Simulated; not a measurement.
# ThSb: a line through an energy map

How does the energy of ThSb (Fm-3m, No. 225; 2 atoms in the cell) vary with strain +e along z and -e/2 along x and y, at strain +e along x and -e along y = −11.25 %?

Method: DFT PBEsol, scalar-relativistic, plane waves, PAW.

1 further run of the same task is left out (set aside as unsound or not needed).

**1. Starting point**

It takes space group Fm-3m (No. 225, cubic). The conventional cell has a = 6.294 Å, b = 6.294 Å, c = 6.294 Å, α = 90.00°, β = 90.00°, γ = 90.00°. Th (site symmetry m-3m) has 6 Sb at 3.15 Å as nearest neighbours. Sb (site symmetry m-3m) is surrounded by 6 Th at 3.15 Å.

Structure file:

```
Th Sb
1.0
     0.00000    3.14710    3.14710
     3.14710    0.00000    3.14710
     3.14710    3.14710    0.00000
Th Sb
1 1
Direct
  0.50000 0.50000 0.50000
  0.00000 0.00000 0.00000
```

This cell was relaxed beforehand with the same method: volume 31.17 Å³/atom, gap on the mesh none (metal).

**2. The scan**

The energy is mapped over two homogeneous strains (x along [1 0 0], y along [0 1 0], z along [0 0 1] of the conventional cell).

First coordinate, strain +e along x and -e along y: 9 values from −15.00 %. Second coordinate, strain +e along z and -e/2 along x and y: 9 values from −4 to 4 %.

Nothing else is relaxed (symmetry fixes all fractional coordinates). Energies count from the relaxed crystal. Points are written as (first, second).

**3. Point (−11.25 %, −4 %)**

File input.yaml:

```yaml
crystal:
  lattice:
    - [0.0, 3.5640936759, 3.0212184803]
    - [2.8559955946, 0.0, 3.0212184803]
    - [2.8559955946, 3.5640936759, 0.0]
  atoms:
    - { symbol: Th, position: [0.5, 0.5, 0.5] }
    - { symbol: Sb, position: [0.0, 0.0, 0.0] }
basis:
  ecutwfc: 420
kpoints:
  mp_grid: { grid: [12, 12, 12] }
hamiltonian:
  xc: pbesol
scf:
  occupations: { method: gaussian, width: 0.15 }
output:
  forces: true
  stress: true
  eigenvalues: true
```

Launch:

```console
$ dft run input.yaml --threads 2 --pin off --max-ram 5120MiB --backend cpu --events-out ev --progress --plain --runs-dir out
```

Log, shortened:

```text
Warning: RAYON_NUM_THREADS=2 ignored (pool sized by the plan → 2); use --threads N
[...]
Pseudopotentials: kind: paw
Pseudopotential: Th, paw, valence charge 12, recommended cutoff 420 eV (normal), Th.paw
Pseudopotential: Sb, paw, valence charge 15, recommended cutoff 420 eV (normal), Sb.paw
Functional definition: PBEsol
[...]
Crystal: 2 atoms, lattice volume = 61.506 Å³
Basis set: ecut = 420 eV, 1201 PW (Γ), exchange–correlation on 64×60×64 points (8 copies of the dense FFT grid, shifted against one another)
Bands: 18, of which v1, the nominal top of the filled ones, is band 14 counted from 1 (13 counted from 0)
Symmetry: 8 space group operations
Space group: Fmmm (ITA 69), of the structure as read, at distance tolerance 3.9e-5 Å
k-points: 280 of 1728
[...]
SCF iter   1: F=—  HF=-19465.012409 eV  |F-HF|=—  |Δ(HF+E_count)|=         —  Δρ=3.12e-3  dr2=5.58e-3  ethr=1.77e-3  ⟨swp⟩=5.0  Hψ=23310  notcnv=0
[...]
SCF iter   6: F=-19465.010414 eV  HF=-19465.010414 eV  |F-HF|=5.17e-9  |Δ(HF+E_count)|=   1.60e-7  Δρ=5.93e-6  dr2=1.87e-8  ethr=3.70e-10  ⟨swp⟩=7.2  Hψ=24762  notcnv=0
[...]
SCF converged after 6 iterations
Free energy (F): -19465.010414 eV
[...]
E sigma→0 (E₀):  -19465.001710 eV
Entropy (-TS):   -0.017408 eV (-8.704 meV/atom)
Fermi energy:    13.173019 eV
[...]
--- Forces (eV/Å), atoms counted from 1 ---
  atom   1  Th     0.00000000    -0.00000000    -0.00000000
  atom   2  Sb     0.00000000     0.00000000     0.00000000
[...]
--- Stress (GPa, compression-positive) ---
       33.230553      -0.000000      -0.000000
       -0.000000     -12.260646      -0.000000
       -0.000000      -0.000000      10.638693
  P = ⅓ Tr σ = 10.5362 GPa (105.362 kbar)
--- Band table (eV; the first three rows and the last of 280) ---
  k-point 0: bands = ["-26.7402", "-15.4082", "-15.3651", "-15.3422", "-15.3251", "-15.3169", "-4.7353", "-4.5899", "-4.5616", "2.5654", "11.7149", "12.0677", "12.2869", "12.4708", "12.7227", "13.6153", "14.0487", "14.2932"]
[...]
```

It took 7.6 s on 2 threads of Arm Neoverse V1, shared host; peak memory 0.55 GiB.

On the map this point reads 506 meV/atom.

**4. The run at (−11.25 %, −3 %)**

Changes to input.yaml since step 3:

```diff
@@ -2,5 +2,5 @@
   lattice:
-    - [0.0, 3.5640936759, 3.0212184803]
-    - [2.8559955946, 0.0, 3.0212184803]
-    - [2.8559955946, 3.5640936759, 0.0]
+    - [0.0, 3.548358163, 3.0526895061]
+    - [2.8402600817, 0.0, 3.0526895061]
+    - [2.8402600817, 3.548358163, 0.0]
   atoms:
@@ -20 +20,5 @@
   eigenvalues: true
+  write_density: true
+  write_potential: true
+  elf: true
+  volumetric_format: npy
```

Launch:

```console
$ dft run input.yaml --threads 2 --pin off --max-ram 5120MiB --backend cpu --events-out ev --progress --plain --runs-dir out
```

Log, shortened:

```text
Warning: RAYON_NUM_THREADS=2 ignored (pool sized by the plan → 2); use --threads N
[...]
[... 4 set-up lines as earlier in the session ...]
[...]
Crystal: 2 atoms, lattice volume = 61.532 Å³
Basis set: ecut = 420 eV, 1197 PW (Γ), exchange–correlation on 64×60×64 points (8 copies of the dense FFT grid, shifted against one another)
Bands: 18, of which v1, the nominal top of the filled ones, is band 14 counted from 1 (13 counted from 0)
[... 2 set-up lines as earlier in the session ...]
k-points: 280 of 1728
[...]
SCF iter   1: F=—  HF=-19464.995734 eV  |F-HF|=—  |Δ(HF+E_count)|=         —  Δρ=3.12e-3  dr2=5.50e-3  ethr=1.77e-3  ⟨swp⟩=5.0  Hψ=23323  notcnv=0
[...]
SCF iter   6: F=-19464.993842 eV  HF=-19464.993842 eV  |F-HF|=4.21e-9  |Δ(HF+E_count)|=   1.66e-7  Δρ=5.73e-6  dr2=1.84e-8  ethr=3.70e-10  ⟨swp⟩=12.2  Hψ=39461  notcnv=0
[...]
SCF converged after 6 iterations
Free energy (F): -19464.993842 eV
[...]
E sigma→0 (E₀):  -19464.984955 eV
Entropy (-TS):   -0.017775 eV (-8.887 meV/atom)
Fermi energy:    13.172565 eV
[...]
--- Forces (eV/Å), atoms counted from 1 ---
  atom   1  Th     0.00000000     0.00000000    -0.00000000
  atom   2  Sb     0.00000000     0.00000000    -0.00000000
[...]
--- Stress (GPa, compression-positive) ---
       35.991493       0.000000      -0.000000
        0.000000     -12.219014      -0.000000
       -0.000000      -0.000000       7.523856
  P = ⅓ Tr σ = 10.4321 GPa (104.321 kbar)
--- Band table (eV; the first three rows and the last of 280) ---
  k-point 0: bands = ["-26.7498", "-15.4207", "-15.3699", "-15.3524", "-15.3312", "-15.3272", "-4.7705", "-4.5935", "-4.5533", "2.5633", "11.7117", "12.0105", "12.3186", "12.5170", "12.7615", "13.5276", "14.0837", "14.2872"]
[...]
```

It took 10 s on 2 threads of Arm Neoverse V1, shared host; peak memory 0.55 GiB.

Axes a, b and c in the maps are those of this run's conventional cell (a, b, c = 5.681, 6.105, 7.097 Å).

Density in a lattice plane of the grid's cell (edges 5.68 and 7.10 Å, at 0.000 of the third edge), which holds Th and Sb.

Ten even steps from '0' (0.07 e/Å³) to '9' (23.14 e/Å³):
```
43000000000000000003
00000000000000000000
00000000000000000000
00000000000000000000
00000000000000000000
00000000000000000000
00000000000000000000
00000000000000000000
00000000034300000000
00000000169610000000
00000000034300000000
00000000000000000000
00000000000000000000
00000000000000000000
00000000000000000000
00000000000000000000
00000000000000000000
00000000000000000000
43000000000000000003
96100000000000000016
```
Columns run along the first of these edges and rows up along the second, over one cell in 20 and 20 even steps from the bottom left corner. Atoms in the plane (fractional): Th at (0.00, 0.50), Th at (0.50, 0.00), Sb at (0.00, 0.00), Sb at (0.50, 0.50).

ELF in the same plane.

Values, 12 rows by 10 columns:
```
0.12 0.32 0.51 0.34 0.82 0.62 0.81 0.34 0.51 0.32
0.47 0.57 0.46 0.12 0.32 0.54 0.32 0.12 0.46 0.57
0.23 0.22 0.20 0.20 0.22 0.23 0.22 0.20 0.20 0.22
0.54 0.32 0.12 0.46 0.57 0.47 0.57 0.46 0.12 0.32
0.62 0.82 0.34 0.51 0.32 0.12 0.32 0.51 0.34 0.81
0.05 0.55 0.52 0.48 0.11 0.00 0.11 0.48 0.52 0.55
0.62 0.81 0.34 0.51 0.32 0.12 0.32 0.51 0.34 0.82
0.54 0.32 0.12 0.46 0.57 0.47 0.57 0.46 0.12 0.32
0.23 0.22 0.20 0.20 0.22 0.23 0.22 0.20 0.20 0.22
0.47 0.57 0.46 0.12 0.32 0.54 0.32 0.12 0.46 0.57
0.12 0.32 0.51 0.34 0.81 0.62 0.82 0.34 0.51 0.32
0.00 0.11 0.48 0.52 0.55 0.05 0.55 0.52 0.48 0.11
```
Columns run along the first of these edges and rows up along the second, over one cell in 10 and 12 even steps from the bottom left corner. Atoms in the plane (fractional): Th at (0.00, 0.50), Th at (0.50, 0.00), Sb at (0.00, 0.00), Sb at (0.50, 0.50).

Both are smooth fields of the valence electrons: close to the nuclei they are not physical.

Maxima of ELF outside the ion cores: 0.63 beside Sb, off the lines to its neighbours, 1.4 Å from Sb.

Energy on the map's scale: 514 meV/atom.

**5. Variant: scf.algorithm direct_min**

Changes to input.yaml since step 4:

```diff
@@ -16,9 +16,6 @@
   occupations: { method: gaussian, width: 0.15 }
+  algorithm: direct_min
 output:
   forces: true
+  eigenvalues: true
   stress: true
-  eigenvalues: true
-  write_density: true
-  write_potential: true
-  elf: true
-  volumetric_format: npy
```

Launch:

```console
$ dft run input.yaml --threads 2 --pin off --max-ram 5120MiB --backend cpu --events-out ev --progress --plain --runs-dir out
```

Log, shortened:

```text
Warning: RAYON_NUM_THREADS=2 ignored (pool sized by the plan → 2); use --threads N
[...]
[... 4 set-up lines as earlier in the session ...]
[...]
Crystal: 2 atoms, lattice volume = 61.532 Å³
Basis set: ecut = 420 eV, 1197 PW (Γ), exchange–correlation on 64×60×64 points (8 copies of the dense FFT grid, shifted against one another)
Bands: 18, of which v1, the nominal top of the filled ones, is band 14 counted from 1 (13 counted from 0)
[... 2 set-up lines as earlier in the session ...]
k-points: 280 of 1728
[...]
SCF iter   1: F=—  HF=-19464.992870 eV  |F-HF|=—  |Δ(HF+E_count)|=         —  Δρ=3.14e-3  dr2=5.39e-3  ethr=1.77e-3  ⟨swp⟩=6.3  Hψ=24246  notcnv=0
[...]
SCF converged after 5 iterations
Stability not checked: this state was not tested for a lower state beside it, because a direct minimisation reached the state, and no test of it is asked (direct_minimisation; see scf.lower_state_search)
Free energy (F): -19464.993842 eV
[...]
E sigma→0 (E₀):  -19464.984955 eV
Entropy (-TS):   -0.017774 eV (-8.887 meV/atom)
Fermi energy:    13.172608 eV
[...]
--- Forces (eV/Å), atoms counted from 1 ---
  atom   1  Th     0.00000000     0.00000000    -0.00000000
  atom   2  Sb     0.00000000     0.00000000     0.00000000
[...]
--- Stress (GPa, compression-positive) ---
       35.991558       0.000000      -0.000000
        0.000000     -12.219790      -0.000000
       -0.000000      -0.000000       7.524804
  P = ⅓ Tr σ = 10.4322 GPa (104.322 kbar)
--- Band table (eV; the first three rows and the last of 280) ---
  k-point 0: bands = ["-26.7496", "-15.4209", "-15.3701", "-15.3526", "-15.3314", "-15.3274", "-4.7704", "-4.5934", "-4.5531", "2.5633", "11.7117", "12.0105", "12.3187", "12.5171", "12.7615", "13.5276", "14.0837", "14.2873"]
[...]
```

Run time: 24 s. Hardware: 2 threads of Arm Neoverse V1, shared host; peak memory 0.89 GiB.

| run | ending | energy change | pressure (GPa) | gap (eV) | force (eV/Å) | cycles | time |
| --- | --- | --- | --- | --- | --- | --- | --- |
| step 4 | converged | 0 | 10.4 | 0.00 | 0.00 | 6 | 10 s |
| variant | converged | 0.0 meV/atom | 10.4 | 0.00 | 0.00 | 5 | 24 s |

The changed solver doesn't alter the result here (within 0.5 meV/atom).

**6. The run at (−11.25 %, −2 %)**

File input.yaml:

```yaml
crystal:
  lattice:
    - [0.0, 3.5326226501, 3.0841605319]
    - [2.8245245688, 0.0, 3.0841605319]
    - [2.8245245688, 3.5326226501, 0.0]
  atoms:
    - { symbol: Th, position: [0.5, 0.5, 0.5] }
    - { symbol: Sb, position: [0.0, 0.0, 0.0] }
basis:
  ecutwfc: 420
kpoints:
  mp_grid: { grid: [12, 12, 12] }
hamiltonian:
  xc: pbesol
scf:
  occupations: { method: gaussian, width: 0.15 }
output:
  forces: true
  stress: true
  eigenvalues: true
```

Launch:

```console
$ dft run input.yaml --threads 2 --pin off --max-ram 5120MiB --backend cpu --events-out ev --progress --plain --runs-dir out
```

Log, shortened:

```text
[...]
SCF converged after 6 iterations
Free energy (F): -19464.958828 eV
[...]
E sigma→0 (E₀):  -19464.949841 eV
Entropy (-TS):   -0.017975 eV (-8.987 meV/atom)
Fermi energy:    13.174758 eV
[...]
--- Forces (eV/Å), atoms counted from 1 ---
  atom   1  Th     0.00000000     0.00000000     0.00000000
  atom   2  Sb     0.00000000     0.00000000     0.00000000
[...]
--- Stress (GPa, compression-positive) ---
       38.879125       0.000000       0.000000
        0.000000     -12.171049       0.000000
        0.000000       0.000000       4.719183
  P = ⅓ Tr σ = 10.4758 GPa (104.758 kbar)
--- Band table (eV; the first three rows and the last of 280) ---
  k-point 0: bands = ["-26.7550", "-15.4327", "-15.3738", "-15.3615", "-15.3371", "-15.3365", "-4.8027", "-4.5928", "-4.5441", "2.5616", "11.7088", "11.9593", "12.3539", "12.5651", "12.8015", "13.4442", "14.1224", "14.2853"]
[...]
```

Run time: 7.4 s. Hardware: 2 threads of Arm Neoverse V1, shared host; peak memory 0.54 GiB.

On the map this point reads 532 meV/atom.

(Part 1 of 2 ends here.)
